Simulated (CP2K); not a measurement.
**PBE/aug-cc-pVDZ run of BClF2 (chlorodifluoroborane)**

What is the vertical singlet–triplet gap of BClF2 (chlorodifluoroborane) at PBE/aug-cc-pVDZ? 

The results are computed with CP2K 2026.2.

2 further runs of the same task are left out: 1 that didn't finish, 1 set aside as unsound or not needed.

## Step 1: The structure to begin with

The species is BClF2 (4 atoms), meant as a singlet with charge 0. As SMILES, `FB(F)Cl`. The coordinates come from a PBE0-D4/def2-TZVP relaxation.

Bond lengths: F1–B2 1.310 Å, B2–F3 1.310 Å, B2–Cl4 1.740 Å. Angles: F1–B2–F3 119.0°, F1–B2–Cl4 120.5°, F3–B2–Cl4 120.5°.

## Step 2: The energy at PBE/aug-cc-pVDZ

The input, mol.inp:

```
&FORCE_EVAL
    METHOD QUICKSTEP
    &DFT
        BASIS_SET_FILE_NAME ./aug_cc_pvdz.basis
        POTENTIAL_FILE_NAME POTENTIAL
        &QS
            METHOD GAPW
            EPS_DEFAULT 1.0E-10
        &END
        &MGRID
            CUTOFF 280
            REL_CUTOFF 50
            NGRIDS 4
        &END
        &POISSON
            PERIODIC NONE
            POISSON_SOLVER MULTIPOLE
        &END
        &SCF
            SCF_GUESS ATOMIC
            EPS_SCF 1.0E-07
            MAX_SCF 40
            &OT
                MINIMIZER CG
                PRECONDITIONER FULL_SINGLE_INVERSE
            &END
            &OUTER_SCF
                EPS_SCF 1.0E-07
                MAX_SCF 10
            &END
        &END
        &XC
            &XC_FUNCTIONAL
                &GGA_X_PBE
                &END
                &GGA_C_PBE
                &END
            &END
        &END
        &PRINT
            &MOMENTS
                PERIODIC F
                REFERENCE COM
                MAX_MOMENT 1
            &END
            &MO_CUBES
                NLUMO 3
                NHOMO -1
                WRITE_CUBE F
            &END
            &LOWDIN ON
            &END
            &HIRSHFELD OFF
            &END
            &MO_MOLDEN ON
                NDIGITS 8
                NLUMO 3
            &END
        &END
    &END
    &SUBSYS
        &CELL
            ABC 10.9 10.7 10.1
            PERIODIC NONE
        &END
        &COORD
            F     -0.173700    -1.254300    -0.546300
            B     -0.067100    -0.041300    -0.062000
            F     -1.011600     0.830100    -0.317700
            Cl     1.307900     0.405300     0.905700
        &END
        &TOPOLOGY
            &CENTER_COORDINATES
            &END
        &END
        &KIND F
            BASIS_SET aug-cc-pVDZ
            POTENTIAL ALL
            LEBEDEV_GRID 194
            RADIAL_GRID 100
        &END
        &KIND B
            BASIS_SET aug-cc-pVDZ
            POTENTIAL ALL
            LEBEDEV_GRID 194
            RADIAL_GRID 100
        &END
        &KIND Cl
            BASIS_SET aug-cc-pVDZ
            POTENTIAL ALL
            LEBEDEV_GRID 194
            RADIAL_GRID 100
        &END
    &END
&END

&GLOBAL
    PROJECT mol
    RUN_TYPE ENERGY
    PRINT_LEVEL MEDIUM
&END
```

Run with:

```
OMP_NUM_THREADS=1 cp2k.psmp -i mol.inp > mol.out 2>&1
```

The log of the run:

```text
CP2K| version string:                                       CP2K version 2026.2
[...]
 GLOBAL| Method name                                                        CP2K
[...]
 GLOBAL| Run type                                                         ENERGY
[...]
 DFT| Spin restricted Kohn-Sham (RKS) calculation                            RKS
 DFT| Multiplicity                                                             1
[...]
 DFT| Charge                                                                   0
[...]
 FUNCTIONAL| GGA_X_PBE:
[...]
 FUNCTIONAL| GGA_C_PBE:
[...]
 QS| Method:                                                                GAPW
[...]
 QS| Density cutoff [a.u.]:                                                140.0
[...]
 QS| Relative density cutoff [a.u.]:                                        25.0
[...]
                             - Atoms:                                          4
[...]
                             - Spherical basis functions:                     96
[...]
 Number of electrons:                                                         40
[...]
     1 OT CG       0.80E-01    2.1     0.80649200      -650.0265015501 -6.50E+02
[...]
    11 OT CG       0.79E-03    2.2     0.00000006      -684.5095684093  1.48E-12
  *** SCF run converged in    11 steps ***
[...]
  Overlap energy of the core charge distribution:               0.00001350649334
  Self energy of the core charge distribution:               -424.22154357511255
  Core Hamiltonian energy:                                   -281.43778665764341
  Hartree energy:                                              61.65136220804412
  Exchange-correlation energy:                                -11.86159075694955
[...]
                     Mulliken Population Analysis
 #  Atom  Element  Kind  Atomic population                           Net charge
       1     F        1          9.279256                             -0.279256
       2     B        2          4.292007                              0.707993
       3     F        1          9.279167                             -0.279167
       4     Cl       3         17.149570                             -0.149570
 # Total charge                             40.000000                  0.000000
[...]
  Dipole moment [Debye]
    X=  0.1252646E+00 Y=  0.4058129E-01 Z=  0.8630264E-01  Total=      0.1574363
[...]
 HOMO - LUMO gap [eV] :    7.029991
 ENERGY| Total FORCE_EVAL ( QS ) energy [hartree]           -684.509568409292569
[...]
```

It took 11 min on 1 thread of Intel Xeon Platinum 8559C (Emerald Rapids), shared host; peak memory 0.71 GiB.

## Step 3: The triplet, same level

The input, mol.inp:

```
&GLOBAL
 PROJECT_NAME mol
 RUN_TYPE ENERGY
 PRINT_LEVEL MEDIUM
&END GLOBAL

&FORCE_EVAL
 METHOD Quickstep
 &DFT
  BASIS_SET_FILE_NAME ./aug_cc_pvdz.basis
  POTENTIAL_FILE_NAME POTENTIAL
  MULTIPLICITY 3
  UKS T
  &QS
   METHOD GAPW
   EPS_DEFAULT 1.0E-10
  &END QS
  &MGRID
   CUTOFF 280
   REL_CUTOFF 50
   NGRIDS 4
  &END MGRID
  &POISSON
   PERIODIC NONE
   POISSON_SOLVER MULTIPOLE
  &END POISSON
  &SCF
   SCF_GUESS ATOMIC
   EPS_SCF 1.0E-06
   MAX_SCF 50
   &OT
    MINIMIZER DIIS
    PRECONDITIONER FULL_ALL
   &END OT
   &OUTER_SCF
    EPS_SCF 1.0E-06
    MAX_SCF 5
   &END OUTER_SCF
  &END SCF
  &XC
   &XC_FUNCTIONAL
    &GGA_X_PBE
    &END GGA_X_PBE
    &GGA_C_PBE
    &END GGA_C_PBE
   &END XC_FUNCTIONAL
  &END XC
  &PRINT
   &MOMENTS
    PERIODIC F
    REFERENCE COM
    MAX_MOMENT 1
   &END MOMENTS
   &MO_CUBES
    NLUMO 1
    NHOMO -1
    WRITE_CUBE F
   &END MO_CUBES
   &LOWDIN ON
   &END LOWDIN
   &HIRSHFELD OFF
   &END HIRSHFELD
   &MO_MOLDEN ON
    NDIGITS 8
    NLUMO 1
   &END MO_MOLDEN
  &END PRINT
 &END DFT
 &SUBSYS
  &CELL
   ABC 10.9 10.7 10.1
   PERIODIC NONE
  &END CELL
  &COORD
   UNIT bohr
   F     -0.3282454    -2.3702835    -1.0323574
   B     -0.1268006    -0.0780457    -0.1171630
   F     -1.9116469     1.5686617    -0.6003660
   Cl     2.4715728     0.7659060     1.7115250
  &END COORD
  &TOPOLOGY
   &CENTER_COORDINATES
   &END CENTER_COORDINATES
  &END TOPOLOGY
  &KIND F
   BASIS_SET aug-cc-pVDZ
   POTENTIAL ALL
   LEBEDEV_GRID 194
   RADIAL_GRID 100
  &END KIND
  &KIND B
   BASIS_SET aug-cc-pVDZ
   POTENTIAL ALL
   LEBEDEV_GRID 194
   RADIAL_GRID 100
  &END KIND
  &KIND Cl
   BASIS_SET aug-cc-pVDZ
   POTENTIAL ALL
   LEBEDEV_GRID 194
   RADIAL_GRID 100
  &END KIND
 &END SUBSYS
&END FORCE_EVAL
```

Run with:

```
OMP_NUM_THREADS=1 cp2k.psmp mol.inp > mol.out
```

The log of the run (excerpt; [...] marks lines left out):

```text
CP2K| version string:                                       CP2K version 2026.2
[...]
 GLOBAL| Method name                                                        CP2K
[...]
 GLOBAL| Run type                                                         ENERGY
[...]
 DFT| Spin unrestricted (spin-polarized) Kohn-Sham calculation               UKS
 DFT| Multiplicity                                                             3
[...]
 DFT| Charge                                                                   0
[...]
 FUNCTIONAL| GGA_X_PBE:
[...]
 FUNCTIONAL| GGA_C_PBE:
[...]
 QS| Method:                                                                GAPW
[...]
 QS| Density cutoff [a.u.]:                                                140.0
[...]
 QS| Relative density cutoff [a.u.]:                                        25.0
[...]
                             - Atoms:                                          4
[...]
                             - Spherical basis functions:                     96
[...]
 Number of electrons:                                                         21
[...]
     1 OT DIIS     0.15E+00    4.1     0.19673478      -654.7915096101 -6.55E+02
[...]
    49 OT DIIS     0.15E+00    2.4     0.00000097      -684.2334193903 -3.30E-09
  *** SCF run converged in    49 steps ***
[...]
  Overlap energy of the core charge distribution:               0.00001350649157
  Self energy of the core charge distribution:               -424.22154357511255
  Core Hamiltonian energy:                                   -281.20541660823108
  Hartree energy:                                              61.63398158620361
  Exchange-correlation energy:                                -11.82713265618542
[...]
 WARNING : did not converge in ot_eigensolver
 number of iterations          299  exceeded maximum
 current gradient / target gradient   7.6560942900233043E-005  /    1.0000000000000001E-005
[...]
                     Mulliken Population Analysis
 #  Atom  Element  Kind  Atomic population (alpha,beta) Net charge  Spin moment
       1     F        1         4.686964     4.526578    -0.213542     0.160386
[...]
  Dipole moment [Debye]
    X=  0.1731913E+01 Y=  0.5627128E+00 Z=  0.1232350E+01  Total=      2.1988304
[...]
 HOMO - LUMO gap [eV] :    0.273794
 ENERGY| Total FORCE_EVAL ( QS ) energy [hartree]           -684.233419390317067
[...]
```

It took 5.1 min on 1 thread of Intel Xeon Platinum 8559C (Emerald Rapids), shared host; peak memory 0.87 GiB.

## Step 4: What came out

Level: PBE/aug-cc-pVDZ.

| quantity | value |
| --- | --- |
| singlet: total energy | -684.50957 Eh |
| singlet: dipole moment | 0.16 D |
| singlet: HOMO energy | -8.40 eV |
| singlet: LUMO energy | -1.37 eV |
| singlet: HOMO–LUMO gap | 7.03 eV |
| triplet: total energy | -684.23342 Eh |
| triplet: dipole moment | 2.20 D |
| triplet: HOMO energy (highest over α and β) | -1.37 eV |
| triplet: ⟨S²⟩ | 2.003 |
| vertical energy of the triplet above the singlet | 7.514 eV |

**Reading.** At this shape the triplet lies 7.51 eV (173 kcal/mol) above the singlet.
